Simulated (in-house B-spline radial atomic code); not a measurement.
# Fl²⁰⁺: excited configurations

Wanted: excitation energies of Fl²⁰⁺ as differences of total energies (ΔSCF).

Program: in-house B-spline radial atomic code version 1. Level of theory: Dirac-Hartree-Fock, average of configuration, Fermi nucleus, basis-set limit. These are calculated values, not measurements, unless marked.

## Step 1: The system

```
element       : flerovium (Z = 114)
charge        : +20
electrons     : 94
configuration : [Rn] 5f8
Hamiltonian   : Dirac-Coulomb
nucleus       : Fermi, rms radius 6.104 fm
```

The outer shells:

[Rn] 5f8
```
[Rn] core
5f [↑↓][↑ ][↑ ][↑ ][↑ ][↑ ][↑ ]
```

The boxes draw the filling by Hund's rule, which heavy ions in jj coupling don't follow; these runs average over all states of the configuration.

The configuration is taken from the isoelectronic series, and need not be the lowest at this charge.

The run's settings:

```ini
Z = 114
electrons = 94.0
configuration = [Rn] 5f8
hamiltonian = dirac
method = hf
spin_polarised = False
nucleus = fermi
rms_radius = 6.103572572549927
mass_number = 290
atomic_mass = 290.191875
speed_of_light = 137.035999084
```

From the earlier run of the reference: total energy -49571.016766 hartree. Levels, eight at most:

| orbital | occupation | energy (eV) | <r> (bohr) |
| --- | --- | --- | --- |
| 5p3/2 | 4 | -973.94 | 0.5196 |
| 5d3/2 | 4 | -792.90 | 0.5427 |
| 5d5/2 | 6 | -755.66 | 0.5642 |
| 6s1/2 | 2 | -576.54 | 0.8178 |
| 5f5/2 | 3.42857 | -542.04 | 0.6101 |
| 5f7/2 | 4.57143 | -533.25 | 0.6208 |
| 6p1/2 | 2 | -522.67 | 0.8449 |
| 6p3/2 | 4 | -443.58 | 0.9773 |

## Step 2: [Xe] 4f14 5d9 5f8 6s2 6p6 7p1

Settings: those of step 1 with these lines changed.

```diff
@@ -2,3 +2,3 @@
 electrons = 94.0
-configuration = [Rn] 5f8
+configuration = [Xe] 4f14 5d9 5f8 6s2 6p6 7p1
 hamiltonian = dirac
```

From the run's result record (rounded, not every field):

```text
{
  "status": "converged",
  "iterations": 9,
  "energy [hartree]": {"total": -49552.9628049, "kinetic": 72236.5176649, "nuclear": -136975.993372, "coulomb": 15860.6223293, "exact_exchange": -674.109426597},
  "breit [hartree]": {"gaunt": 95.26283, "retardation": -9.566771, "frequency_dependence": -2.765462},
  "qed [hartree]": {"uehling": -35.49809, "wichmann_kroll": 2.263071},
  "recoil [hartree]": 0.04400433,
  "orbitals [hartree, bohr; first row names the columns]": [
    ["name", "occ", "eps", "<r>"],
    ["1s1/2", 2.0, -7442.278, 0.0094848],
    ["2s1/2", 2.0, -1548.8539, 0.038859],
    ["2p1/2", 2.0, -1509.7624, 0.029978],
    ["2p3/2", 4.0, -1068.1088, 0.043712],
    ["3s1/2", 2.0, -434.19609, 0.10331],
    ["3p1/2", 2.0, -415.02794, 0.095335],
    ["3p3/2", 4.0, -307.15168, 0.1197],
    ["3d3/2", 4.0, -277.21142, 0.10205],
    ["3d5/2", 6.0, -259.31603, 0.10861],
    ["4s1/2", 2.0, -139.9043, 0.22163],
    ["4p1/2", 2.0, -130.4148, 0.21697],
    ["4p3/2", 4.0, -99.13425, 0.26014],
    ["4d3/2", 4.0, -84.351415, 0.25167],
    ["4d5/2", 6.0, -79.368545, 0.26309],
    ["5s1/2", 2.0, -50.198633, 0.43498],
    ["5p1/2", 2.0, -45.755788, 0.44048],
    ["5p3/2", 4.0, -36.415367, 0.51775],
    ["4f5/2", 6.0, -60.085139, 0.24199],
    ["4f7/2", 8.0, -58.625065, 0.24727],
    ["5d3/2", 3.6, -29.796824, 0.53982],
    ["5d5/2", 5.4, -28.414476, 0.56086],
    ["5f5/2", 3.4286, -20.502385, 0.60431],
    ["5f7/2", 4.5714, -20.171989, 0.61463],
    ["6s1/2", 2.0, -21.642432, 0.81079],
    ["6p1/2", 2.0, -19.640651, 0.83679],
    ["6p3/2", 4.0, -16.654811, 0.96646],
    ["7p1/2", 0.33333, -10.915719, 1.4418],
    ["7p3/2", 0.66667, -9.7746986, 1.6119]
  ],
  "sum_r [bohr^k]": {"-1": 1202.62, "1": 32.59234, "2": 20.91092},
  "energy_minus_base [hartree]": 18.0539612
}
```

It took 1.7 s on 1 thread, shared host.

energy_minus_base is the energy less that of the reference run.

## Step 3: Run with [Xe] 4f14 5d10 5f8 6s2 6p5 8p1

Settings: those of step 2 with these lines changed.

```diff
@@ -2,3 +2,3 @@
 electrons = 94.0
-configuration = [Xe] 4f14 5d9 5f8 6s2 6p6 7p1
+configuration = [Xe] 4f14 5d10 5f8 6s2 6p5 8p1
 hamiltonian = dirac
```

Main fields:

```text
{
  "status": "converged",
  "iterations": 9,
  "energy [hartree]": {"total": -49560.543404, "kinetic": 72237.9603037, "nuclear": -137005.36809, "coulomb": 15882.548309, "exact_exchange": -675.683926992},
  "breit [hartree]": {"gaunt": 95.25528, "retardation": -9.566393, "frequency_dependence": -2.763143},
  "qed [hartree]": {"uehling": -35.49428, "wichmann_kroll": 2.26279},
  "recoil [hartree]": 0.04399765,
  "orbitals [hartree, bohr; first row names the columns]": [
    ["name", "occ", "eps", "<r>"],
    ["1s1/2", 2.0, -7441.9781, 0.0094848],
    ["2s1/2", 2.0, -1548.5034, 0.038859],
    ["2p1/2", 2.0, -1509.4167, 0.029978],
    ["2p3/2", 4.0, -1067.7568, 0.043713],
    ["3s1/2", 2.0, -433.87058, 0.10332],
    ["3p1/2", 2.0, -414.69726, 0.095341],
    ["3p3/2", 4.0, -306.83249, 0.11971],
    ["3d3/2", 4.0, -276.88888, 0.10206],
    ["3d5/2", 6.0, -258.9964, 0.10861],
    ["4s1/2", 2.0, -139.62193, 0.22167],
    ["4p1/2", 2.0, -130.13244, 0.21701],
    ["4p3/2", 4.0, -98.8612, 0.26023],
    ["4d3/2", 4.0, -84.088938, 0.25147],
    ["4d5/2", 6.0, -79.109182, 0.26288],
    ["5s1/2", 2.0, -50.022535, 0.43584],
    ["5p1/2", 2.0, -45.601464, 0.44192],
    ["5p3/2", 4.0, -36.317599, 0.51999],
    ["4f5/2", 6.0, -59.812541, 0.24212],
    ["4f7/2", 8.0, -58.353927, 0.24741],
    ["5d3/2", 4.0, -29.663427, 0.54172],
    ["5d5/2", 6.0, -28.293187, 0.56316],
    ["5f5/2", 3.4286, -20.431097, 0.60775],
    ["5f7/2", 4.5714, -20.108206, 0.61834],
    ["6s1/2", 2.0, -21.570149, 0.81342],
    ["6p1/2", 1.6667, -19.633639, 0.83992],
    ["6p3/2", 3.3333, -16.692722, 0.96944],
    ["8p1/2", 0.33333, -7.1798211, 2.184],
    ["8p3/2", 0.66667, -6.5731778, 2.3866]
  ],
  "sum_r [bohr^k]": {"-1": 1202.878, "1": 33.06996, "2": 23.71831},
  "energy_minus_base [hartree]": 10.4733621
}
```

It took 1.6 s on 1 thread, shared host.

## Step 4: Run with [Xe] 4f13 5d10 5f8 6s2 6p6 7f1

Settings: those of step 3 with these lines changed.

```diff
@@ -2,3 +2,3 @@
 electrons = 94.0
-configuration = [Xe] 4f14 5d10 5f8 6s2 6p5 8p1
+configuration = [Xe] 4f13 5d10 5f8 6s2 6p6 7f1
 hamiltonian = dirac
```

Main fields:

```text
{
  "status": "converged",
  "iterations": 9,
  "energy [hartree]": {"total": -49520.0613588, "kinetic": 72209.6150018, "nuclear": -136829.433421, "coulomb": 15771.0025171, "exact_exchange": -671.245456429},
  "breit [hartree]": {"gaunt": 95.26236, "retardation": -9.570405, "frequency_dependence": -2.766952},
  "qed [hartree]": {"uehling": -35.50117, "wichmann_kroll": 2.263256},
  "recoil [hartree]": 0.04400527,
  "orbitals [hartree, bohr; first row names the columns]": [
    ["name", "occ", "eps", "<r>"],
    ["1s1/2", 2.0, -7443.5887, 0.0094848],
    ["2s1/2", 2.0, -1550.2492, 0.03886],
    ["2p1/2", 2.0, -1511.1307, 0.02998],
    ["2p3/2", 4.0, -1069.5239, 0.043715],
    ["3s1/2", 2.0, -435.72569, 0.10331],
    ["3p1/2", 2.0, -416.54575, 0.095332],
    ["3p3/2", 4.0, -308.65721, 0.11968],
    ["3d3/2", 4.0, -278.71393, 0.10203],
    ["3d5/2", 6.0, -260.82067, 0.10857],
    ["4s1/2", 2.0, -141.10465, 0.22123],
    ["4p1/2", 2.0, -131.62041, 0.21653],
    ["4p3/2", 4.0, -100.16126, 0.25941],
    ["4d3/2", 4.0, -85.39377, 0.25051],
    ["4d5/2", 6.0, -80.369919, 0.26179],
    ["5s1/2", 2.0, -50.765461, 0.43317],
    ["5p1/2", 2.0, -46.332404, 0.43848],
    ["5p3/2", 4.0, -36.875822, 0.51505],
    ["4f5/2", 5.5714, -61.257038, 0.24043],
    ["4f7/2", 7.4286, -59.780355, 0.24562],
    ["5d3/2", 4.0, -30.182759, 0.53646],
    ["5d5/2", 6.0, -28.774783, 0.55746],
    ["5f5/2", 3.4286, -20.858003, 0.59829],
    ["5f7/2", 4.5714, -20.519255, 0.60862],
    ["6s1/2", 2.0, -21.854669, 0.80754],
    ["6p1/2", 2.0, -19.846047, 0.83312],
    ["6p3/2", 4.0, -16.832935, 0.96189],
    ["7f5/2", 0.42857, -6.9582312, 2.0203],
    ["7f7/2", 0.57143, -6.910808, 2.0368]
  ],
  "sum_r [bohr^k]": {"-1": 1201.335, "1": 33.20338, "2": 22.89714},
  "energy_minus_base [hartree]": 50.9554073
}
```

Run time: 1.7 s. Hardware: 1 thread, shared host.

Radial density 4πr²n(r) and radial functions P(r) = rR(r):

| r (bohr) | 4πr²n | 4f7/2 | 5f7/2 | 7f7/2 |
| --- | --- | --- | --- | --- |
| 0.00134 | 108.1 | 0.0000 | 0.0000 | 0.0000 |
| 0.00210 | 152.1 | 0.0000 | 0.0000 | 0.0000 |
| 0.00330 | 193.4 | 0.0000 | 0.0000 | 0.0000 |
| 0.00519 | 212.5 | 0.0001 | 0.0001 | 0.0000 |
| 0.00815 | 196.7 | 0.0005 | 0.0003 | 0.0001 |
| 0.0128 | 175.0 | 0.0028 | 0.0015 | 0.0006 |
| 0.0201 | 202.8 | 0.0135 | 0.0075 | 0.0029 |
| 0.0316 | 231.4 | 0.0591 | 0.0326 | 0.0127 |
| 0.0496 | 194.1 | 0.2220 | 0.1216 | 0.0471 |
| 0.0779 | 232.0 | 0.6715 | 0.3592 | 0.1379 |
| 0.122 | 184.3 | 1.4815 | 0.7381 | 0.2765 |
| 0.192 | 180.5 | 2.1328 | 0.8091 | 0.2730 |
| 0.302 | 106.9 | 1.6839 | -0.1235 | -0.1254 |
| 0.475 | 74.10 | 0.5797 | -1.3429 | -0.4293 |
| 0.745 | 36.44 | 0.0645 | -1.1778 | 0.2137 |
| 1.17 | 7.842 | 0.0015 | -0.3161 | 0.5083 |
| 1.84 | 0.6785 | 0.0000 | -0.0180 | -0.7411 |
| 2.89 | 0.2445 | 0.0000 | -0.0003 | -0.5001 |
| 4.54 | 0.0003909 | 0.0000 | 0.0000 | -0.0203 |
| 7.13 | 6.429e-10 | 0.0000 | 0.0000 | 0.0000 |

On the record's full grid the radial density has clear maxima near r = 0.0052, 0.032, 0.078, 0.19, 2.3 bohr.

X-ray form factor of the spherical density:

| sinθ/λ (1/Å) | f (electrons) |
| --- | --- |
| 0 | 94.000 |
| 0.1 | 92.376 |
| 0.2 | 88.131 |
| 0.3 | 82.417 |
| 0.4 | 76.030 |
| 0.6 | 63.244 |
| 0.8 | 52.935 |
| 1 | 45.425 |
| 1.4 | 35.251 |
| 1.8 | 28.374 |
| 2.5 | 19.953 |
| 4 | 12.313 |
| 6 | 7.794 |

## Step 5: Run with [Rn] 5f7 10g1

Settings: those of step 4 with these lines changed.

```diff
@@ -2,3 +2,3 @@
 electrons = 94.0
-configuration = [Xe] 4f13 5d10 5f8 6s2 6p6 7f1
+configuration = [Rn] 5f7 10g1
 hamiltonian = dirac
```

Main fields:

```text
{
  "status": "converged",
  "iterations": 9,
  "energy [hartree]": {"total": -49553.8835521, "kinetic": 72236.928207, "nuclear": -136940.937317, "coulomb": 15825.4794488, "exact_exchange": -675.353890583},
  "breit [hartree]": {"gaunt": 95.2831, "retardation": -9.570041, "frequency_dependence": -2.765177},
  "qed [hartree]": {"uehling": -35.49679, "wichmann_kroll": 2.262977},
  "recoil [hartree]": 0.04399145,
  "orbitals [hartree, bohr; first row names the columns]": [
    ["name", "occ", "eps", "<r>"],
    ["1s1/2", 2.0, -7442.5719, 0.0094848],
    ["2s1/2", 2.0, -1549.1593, 0.038859],
    ["2p1/2", 2.0, -1510.0601, 0.029979],
    ["2p3/2", 4.0, -1068.422, 0.043714],
    ["3s1/2", 2.0, -434.57407, 0.10332],
    ["3p1/2", 2.0, -415.39868, 0.09534],
    ["3p3/2", 4.0, -307.53378, 0.11971],
    ["3d3/2", 4.0, -277.58572, 0.10206],
    ["3d5/2", 6.0, -259.69475, 0.10861],
    ["4s1/2", 2.0, -140.29775, 0.22163],
    ["4p1/2", 2.0, -130.80976, 0.21696],
    ["4p3/2", 4.0, -99.524365, 0.26014],
    ["4d3/2", 4.0, -84.750381, 0.25139],
    ["4d5/2", 6.0, -79.767294, 0.26278],
    ["5s1/2", 2.0, -50.627321, 0.43521],
    ["5p1/2", 2.0, -46.199179, 0.44077],
    ["5p3/2", 4.0, -36.872079, 0.51791],
    ["4f5/2", 6.0, -60.473659, 0.24201],
    ["4f7/2", 8.0, -59.013447, 0.24729],
    ["5d3/2", 4.0, -30.185345, 0.54024],
    ["5d5/2", 6.0, -28.802214, 0.56136],
    ["6s1/2", 2.0, -22.059824, 0.81058],
    ["6p1/2", 2.0, -20.055533, 0.83642],
    ["6p3/2", 4.0, -17.062092, 0.96486],
    ["5f5/2", 3.0, -20.950847, 0.60421],
    ["5f7/2", 4.0, -20.621482, 0.61454],
    ["10g7/2", 0.44444, -2.5157283, 5.777],
    ["10g9/2", 0.55556, -2.5130321, 5.7841]
  ],
  "sum_r [bohr^k]": {"-1": 1202.313, "1": 36.75584, "2": 55.84478},
  "energy_minus_base [hartree]": 17.133214
}
```

Run time: 1.9 s. Hardware: 1 thread, shared host.

## Step 6: [Rn] 5f7 8p1

Settings: those of step 5 with these lines changed.

```diff
@@ -2,3 +2,3 @@
 electrons = 94.0
-configuration = [Rn] 5f7 10g1
+configuration = [Rn] 5f7 8p1
 hamiltonian = dirac
```

Main fields:

```text
{
  "status": "converged",
  "iterations": 9,
  "energy [hartree]": {"total": -49558.1661464, "kinetic": 72242.1337934, "nuclear": -136976.206841, "coulomb": 15851.3428818, "exact_exchange": -675.435980601},
  "breit [hartree]": {"gaunt": 95.29036, "retardation": -9.571101, "frequency_dependence": -2.765547},
  "qed [hartree]": {"uehling": -35.49706, "wichmann_kroll": 2.263001},
  "recoil [hartree]": 0.04399541,
  "orbitals [hartree, bohr; first row names the columns]": [
    ["name", "occ", "eps", "<r>"],
    ["1s1/2", 2.0, -7442.2665, 0.0094848],
    ["2s1/2", 2.0, -1548.8637, 0.038859],
    ["2p1/2", 2.0, -1509.7628, 0.029979],
    ["2p3/2", 4.0, -1068.1278, 0.043714],
    ["3s1/2", 2.0, -434.28766, 0.10332],
    ["3p1/2", 2.0, -415.11175, 0.095341],
    ["3p3/2", 4.0, -307.24896, 0.11971],
    ["3d3/2", 4.0, -277.2989, 0.10206],
    ["3d5/2", 6.0, -259.40855, 0.10861],
    ["4s1/2", 2.0, -140.01953, 0.22163],
    ["4p1/2", 2.0, -130.53144, 0.21696],
    ["4p3/2", 4.0, -99.247758, 0.26015],
    ["4d3/2", 4.0, -84.472492, 0.2514],
    ["4d5/2", 6.0, -79.489818, 0.26279],
    ["5s1/2", 2.0, -50.356331, 0.43523],
    ["5p1/2", 2.0, -45.928294, 0.44078],
    ["5p3/2", 4.0, -36.602984, 0.51796],
    ["4f5/2", 6.0, -60.195052, 0.24203],
    ["4f7/2", 8.0, -58.73503, 0.2473],
    ["5d3/2", 4.0, -29.915862, 0.54034],
    ["5d5/2", 6.0, -28.533229, 0.56148],
    ["6s1/2", 2.0, -21.802183, 0.81084],
    ["6p1/2", 2.0, -19.798902, 0.83673],
    ["6p3/2", 4.0, -16.810311, 0.96555],
    ["5f5/2", 3.0, -20.682834, 0.60446],
    ["5f7/2", 4.0, -20.353725, 0.61481],
    ["8p1/2", 0.33333, -7.20368, 2.1774],
    ["8p3/2", 0.66667, -6.5940121, 2.3798]
  ],
  "sum_r [bohr^k]": {"-1": 1202.622, "1": 33.29469, "2": 24.08319},
  "energy_minus_base [hartree]": 12.8506197
}
```

Wall time 1.6 s (1 thread, shared host).

## Step 7: The excitation energies

| net move | configuration | energy above the reference (eV) | largest <r> (bohr) |
| --- | --- | --- | --- |
| 6p → 8p | [Xe] 4f14 5d10 5f8 6s2 6p5 8p1 | 284.99 | 2.39 |
| 5f → 8p | [Rn] 5f7 8p1 | 349.68 | 2.38 |
| 5f → 10g | [Rn] 5f7 10g1 | 466.22 | 5.78 |
| 5d → 7p | [Xe] 4f14 5d9 5f8 6s2 6p6 7p1 | 491.27 | 1.61 |
| 4f → 7f | [Xe] 4f13 5d10 5f8 6s2 6p6 7f1 | 1386.57 | 2.04 |

Quantum defects of the promoted electron, δ = n − ζ/√(−2ε) with ζ = 21 and ε its orbital energy in hartree:

| promotion | δ |
| --- | --- |
| 6p → 8p | 2.295 |
| 5f → 8p | 2.304 |
| 5f → 10g | 0.635 |
| 5d → 7p | 2.340 |
| 4f → 7f | 1.360 |

**Reading.** At the bottom stands 6p → 8p (284.99 eV), at the top 4f → 7f (1386.57 eV). 3 of them lie more than 2 % above the ionisation threshold that Koopmans' theorem gives (443.58 eV), where such states can decay by emitting an electron. Two partly filled shells share a symmetry and can mix in the average, which may lower the energy, for: 6p → 8p; 4f → 7f. These are averages over configurations, without correlation, not spectroscopic levels.
